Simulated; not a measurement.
**C9H27BrSi4: relaxing the atoms**

Aim: for C9H27BrSi4, one run (relaxing the atoms).

Computed with an electronic-structure code (DFT PBE0+D4, Gaussian basis def2-SVP, unless a step's input says otherwise).

## (1) Starting point

Bond lengths (14 of 40 bonds, heavy atoms first): C1–Si2 1.867 Å, Si2–C3 1.866 Å, Si2–C4 1.867 Å, Si2–Si5 2.240 Å, Si5–Br6 2.254 Å, Si5–Si7 2.240 Å, Si7–C8 1.867 Å, Si7–C9 1.866 Å, Si7–C10 1.867 Å, Si5–Si11 2.240 Å, Si11–C12 1.867 Å, Si11–C13 1.867 Å, Si11–C14 1.866 Å, C1–H15 1.108 Å. Angles (14 of 78 angles, heavy atoms first): C1–Si2–C3 109.2°, C1–Si2–C4 109.3°, C1–Si2–Si5 110.6°, C3–Si2–C4 108.2°, C3–Si2–Si5 110.0°, C4–Si2–Si5 109.6°, Si2–Si5–Br6 108.4°, Si2–Si5–Si7 110.5°, Si2–Si5–Si11 110.5°, Br6–Si5–Si7 108.4°, Br6–Si5–Si11 108.4°, Si7–Si5–Si11 110.5°, Si5–Si7–C8 110.6°, Si5–Si7–C9 110.0°.

As a file:

```xyz
41

C    -0.2667    1.9495    2.0411
Si   -0.1178    2.1166    0.1878
C     1.4723    3.0030   -0.2215
C    -1.5399    3.1414   -0.4556
Si   -0.1440    0.1007   -0.7885
Br   -0.5458    0.3816   -2.9886
Si    1.8412   -0.9108   -0.5564
C     2.4566   -0.7524    1.1988
C     1.6907   -2.7189   -0.9920
C     3.0792   -0.1317   -1.7170
Si   -1.7776   -1.1679    0.0716
C    -1.2799   -1.8334    1.7431
C    -2.1332   -2.5944   -1.0796
C    -3.3384   -0.1615    0.2529
H    -1.2527    1.5138    2.2979
H     0.5390    1.2915    2.4234
H    -0.1771    2.9515    2.5082
H     1.4261    4.0398    0.1699
H     1.6075    3.0293   -1.3222
H     2.3258    2.4746    0.2477
H    -2.5018    2.6540   -0.2027
H    -1.4548    3.2403   -1.5570
H    -1.5063    4.1483    0.0082
H     2.6435    0.3144    1.4332
H     3.4019   -1.3219    1.3090
H     1.6988   -1.1573    1.8989
H     2.6978   -3.1835   -0.9846
H     1.2448   -2.8193   -2.0027
H     1.0486   -3.2301   -0.2474
H     2.7148   -0.2227   -2.7606
H     3.2119    0.9386   -1.4652
H     4.0527   -0.6543   -1.6201
H    -0.4118   -2.5128    1.6302
H    -1.0076   -0.9943    2.4140
H    -2.1293   -2.3956    2.1820
H    -2.9622   -3.2034   -0.6646
H    -1.2312   -3.2283   -1.1858
H    -2.4272   -2.2015   -2.0743
H    -3.5911    0.3065   -0.7205
H    -3.1884    0.6254    1.0186
H    -4.1685   -0.8251    0.5704
```

## (2) Relaxing the atoms: C9H27BrSi4

input.yaml reads:

```yaml
relax:
  f_tol: 0.001
  max_steps: 200
crystal:
  periodic: [false, false, false]
  atoms:
    - { symbol: C, position_ang: [-0.2667, 1.9495, 2.0411] }
    - { symbol: Si, position_ang: [-0.1178, 2.1166, 0.1878] }
    - { symbol: C, position_ang: [1.4723, 3.003, -0.2215] }
    - { symbol: C, position_ang: [-1.5399, 3.1414, -0.4556] }
    - { symbol: Si, position_ang: [-0.144, 0.1007, -0.7885] }
    - { symbol: Br, position_ang: [-0.5458, 0.3816, -2.9886] }
    - { symbol: Si, position_ang: [1.8412, -0.9108, -0.5564] }
    - { symbol: C, position_ang: [2.4566, -0.7524, 1.1988] }
    - { symbol: C, position_ang: [1.6907, -2.7189, -0.992] }
    - { symbol: C, position_ang: [3.0792, -0.1317, -1.717] }
    - { symbol: Si, position_ang: [-1.7776, -1.1679, 0.0716] }
    - { symbol: C, position_ang: [-1.2799, -1.8334, 1.7431] }
    - { symbol: C, position_ang: [-2.1332, -2.5944, -1.0796] }
    - { symbol: C, position_ang: [-3.3384, -0.1615, 0.2529] }
    - { symbol: H, position_ang: [-1.2527, 1.5138, 2.2979] }
    - { symbol: H, position_ang: [0.539, 1.2915, 2.4234] }
    - { symbol: H, position_ang: [-0.1771, 2.9515, 2.5082] }
    - { symbol: H, position_ang: [1.4261, 4.0398, 0.1699] }
    - { symbol: H, position_ang: [1.6075, 3.0293, -1.3222] }
    - { symbol: H, position_ang: [2.3258, 2.4746, 0.2477] }
    - { symbol: H, position_ang: [-2.5018, 2.654, -0.2027] }
    - { symbol: H, position_ang: [-1.4548, 3.2403, -1.557] }
    - { symbol: H, position_ang: [-1.5063, 4.1483, 0.0082] }
    - { symbol: H, position_ang: [2.6435, 0.3144, 1.4332] }
    - { symbol: H, position_ang: [3.4019, -1.3219, 1.309] }
    - { symbol: H, position_ang: [1.6988, -1.1573, 1.8989] }
    - { symbol: H, position_ang: [2.6978, -3.1835, -0.9846] }
    - { symbol: H, position_ang: [1.2448, -2.8193, -2.0027] }
    - { symbol: H, position_ang: [1.0486, -3.2301, -0.2474] }
    - { symbol: H, position_ang: [2.7148, -0.2227, -2.7606] }
    - { symbol: H, position_ang: [3.2119, 0.9386, -1.4652] }
    - { symbol: H, position_ang: [4.0527, -0.6543, -1.6201] }
    - { symbol: H, position_ang: [-0.4118, -2.5128, 1.6302] }
    - { symbol: H, position_ang: [-1.0076, -0.9943, 2.414] }
    - { symbol: H, position_ang: [-2.1293, -2.3956, 2.182] }
    - { symbol: H, position_ang: [-2.9622, -3.2034, -0.6646] }
    - { symbol: H, position_ang: [-1.2312, -3.2283, -1.1858] }
    - { symbol: H, position_ang: [-2.4272, -2.2015, -2.0743] }
    - { symbol: H, position_ang: [-3.5911, 0.3065, -0.7205] }
    - { symbol: H, position_ang: [-3.1884, 0.6254, 1.0186] }
    - { symbol: H, position_ang: [-4.1685, -0.8251, 0.5704] }
basis:
  gaussian: { orbitals: def2-SVP }
hamiltonian:
  xc: pbe0
  dispersion: d4
```

The run is started by

```console
dft run input.yaml --threads 12 --pin off --max-ram 16384MiB --backend cpu --events-out ev --progress --plain --runs-dir out
```

Log (excerpt; [...] marks lines left out):

```text
Warning: RAYON_NUM_THREADS=12 ignored (pool sized by the plan → 12); use --threads N
[...]
Functional definition: PBE0
[...]
3970 factors; integrals over basis functions are off by at most 4.1e-4 eV
[...]
mean field -111276.72878295 eV, -4089.3443566976 hartree, gradient 8.1e-5 eV, S^2 0.000000; 0 other end points of the search recorded, 0 dependent functions left out
[...]
reference -111276.72882928 eV, -4089.3443584002 hartree; 86, 86 occupied and 279, 279 virtual orbitals, 3970 factors
relax step   1: F+E_penalty+E_count = -111278.15226093 eV  Δ(F+E_penalty+E_count) = +0.000e0 eV  max|allowed force component| = 1.164e0 eV/Å  Δτ_max = 0.0000 Å  (27 SCF iters, accepted)
[...]
relax step   4: F+E_penalty+E_count = -111278.55564898 eV  Δ(F+E_penalty+E_count) = -7.054e-3 eV  max|allowed force component| = 2.123e-2 eV/Å  Δτ_max = 0.0354 Å  (29 SCF iters, accepted)
[...]
relax step   7: F+E_penalty+E_count = -111278.55785997 eV  Δ(F+E_penalty+E_count) = -4.628e-4 eV  max|allowed force component| = 2.563e-2 eV/Å  Δτ_max = 0.0215 Å  (28 SCF iters, accepted)
[...]
relax step  10: F+E_penalty+E_count = -111278.55828367 eV  Δ(F+E_penalty+E_count) = -2.630e-5 eV  max|allowed force component| = 6.643e-3 eV/Å  Δτ_max = 0.0075 Å  (22 SCF iters, accepted)
[...]
relax step  13: F+E_penalty+E_count = -111278.55829613 eV  Δ(F+E_penalty+E_count) = -1.424e-6 eV  max|allowed force component| = 1.457e-3 eV/Å  Δτ_max = 0.0014 Å  (20 SCF iters, accepted)
[...]
Atom 25 at     1.858504    -1.301102     1.919020 Å, force    -0.000047     0.000065     0.000064 eV/Å
Atom 26 at     2.753529    -3.295363    -1.082087 Å, force     0.000035    -0.000048     0.000018 eV/Å
Atom 27 at     1.325638    -2.877671    -2.065615 Å, force    -0.000049    -0.000012    -0.000087 eV/Å
Atom 28 at     1.127508    -3.336937    -0.354960 Å, force    -0.000045    -0.000065    -0.000025 eV/Å
Atom 29 at     2.766629    -0.135611    -2.768995 Å, force    -0.000045     0.000056    -0.000088 eV/Å
Atom 30 at     3.331216     0.918931    -1.452328 Å, force     0.000024     0.000053    -0.000016 eV/Å
Atom 31 at     4.136909    -0.646265    -1.743640 Å, force    -0.000018     0.000003    -0.000090 eV/Å
Atom 32 at    -0.527077    -2.537002     1.751408 Å, force     0.000082    -0.000019     0.000021 eV/Å
Atom 33 at    -1.191418    -1.066761     2.506083 Å, force     0.000071     0.000005     0.000038 eV/Å
Atom 34 at    -2.237504    -2.483264     2.240527 Å, force     0.000039     0.000039     0.000079 eV/Å
Atom 35 at    -3.039823    -3.277403    -0.769431 Å, force    -0.000023     0.000028    -0.000072 eV/Å
Atom 36 at    -1.296858    -3.324213    -1.148468 Å, force     0.000030    -0.000061    -0.000030 eV/Å
Atom 37 at    -2.382816    -2.288394    -2.103597 Å, force     0.000032     0.000008    -0.000108 eV/Å
Atom 38 at    -3.698718     0.264849    -0.747456 Å, force    -0.000030     0.000052    -0.000085 eV/Å
Atom 39 at    -3.350656     0.610664     0.965924 Å, force    -0.000053     0.000075    -0.000021 eV/Å
Atom 40 at    -4.320771    -0.817581     0.526142 Å, force    -0.000041    -0.000012     0.000048 eV/Å
Dipole moment:     0.088577    -0.061900     0.485179 e Å
```

Run time: 6 min. Hardware: 12 threads of Arm Neoverse N1, shared host; peak memory 3.2 GiB.

The steps of the relaxation:

| step | E - E(step 1) (eV) | largest force component (eV/Å) |
| --- | --- | --- |
| 1 | 0.0000 | 1.1638 |
| 2 | -0.3780 | 0.2604 |
| 3 | -0.3963 | 0.1920 |
| 4 | -0.4034 | 0.0212 |
| 5 | -0.4041 | 0.0214 |
| 6 | -0.4051 | 0.0305 |
| 7 | -0.4056 | 0.0256 |
| 8 | -0.4059 | 0.0081 |
| 9 | -0.4060 | 0.0024 |
| 10 | -0.4060 | 0.0066 |
| 11 | -0.4060 | 0.0161 |
| 12 | -0.4060 | 0.0026 |
| 13 | -0.4060 | 0.0015 |
| 14 | -0.4060 | 0.0003 |

Step 1 is the start. Step 11 was tried and not accepted.

Before: Bond lengths (14 of 40 bonds, heavy atoms first): C1–Si2 1.867 Å, Si2–C3 1.866 Å, Si2–C4 1.867 Å, Si2–Si5 2.240 Å, Si5–Br6 2.254 Å, Si5–Si7 2.240 Å, Si7–C8 1.867 Å, Si7–C9 1.866 Å, Si7–C10 1.867 Å, Si5–Si11 2.240 Å, Si11–C12 1.867 Å, Si11–C13 1.867 Å, Si11–C14 1.866 Å, C1–H15 1.108 Å. Angles (14 of 78 angles, heavy atoms first): C1–Si2–C3 109.2°, C1–Si2–C4 109.3°, C1–Si2–Si5 110.6°, C3–Si2–C4 108.2°, C3–Si2–Si5 110.0°, C4–Si2–Si5 109.6°, Si2–Si5–Br6 108.4°, Si2–Si5–Si7 110.5°, Si2–Si5–Si11 110.5°, Br6–Si5–Si7 108.4°, Br6–Si5–Si11 108.4°, Si7–Si5–Si11 110.5°, Si5–Si7–C8 110.6°, Si5–Si7–C9 110.0°.

After: Bond lengths (14 of 40 bonds, heavy atoms first): C1–Si2 1.890 Å, Si2–C3 1.886 Å, Si2–C4 1.883 Å, Si2–Si5 2.349 Å, Si5–Br6 2.293 Å, Si5–Si7 2.350 Å, Si7–C8 1.890 Å, Si7–C9 1.886 Å, Si7–C10 1.883 Å, Si5–Si11 2.350 Å, Si11–C12 1.890 Å, Si11–C13 1.883 Å, Si11–C14 1.886 Å, C1–H15 1.102 Å. Angles (14 of 78 angles, heavy atoms first): C1–Si2–C3 109.9°, C1–Si2–C4 110.3°, C1–Si2–Si5 108.2°, C3–Si2–C4 109.6°, C3–Si2–Si5 109.6°, C4–Si2–Si5 109.1°, Si2–Si5–Br6 105.6°, Si2–Si5–Si7 113.0°, Si2–Si5–Si11 113.1°, Br6–Si5–Si7 105.6°, Br6–Si5–Si11 105.6°, Si7–Si5–Si11 113.1°, Si5–Si7–C8 108.2°, Si5–Si7–C9 109.6°.

## (3) Results

```
step  energy (eV)  charge  2S+1 typed  ⟨S²⟩  dipole (D)   time
   2  -111278.558       0           1  0.00        2.39  6 min
```

In words: The values hold for the settings typed; their convergence was not tested in this session.
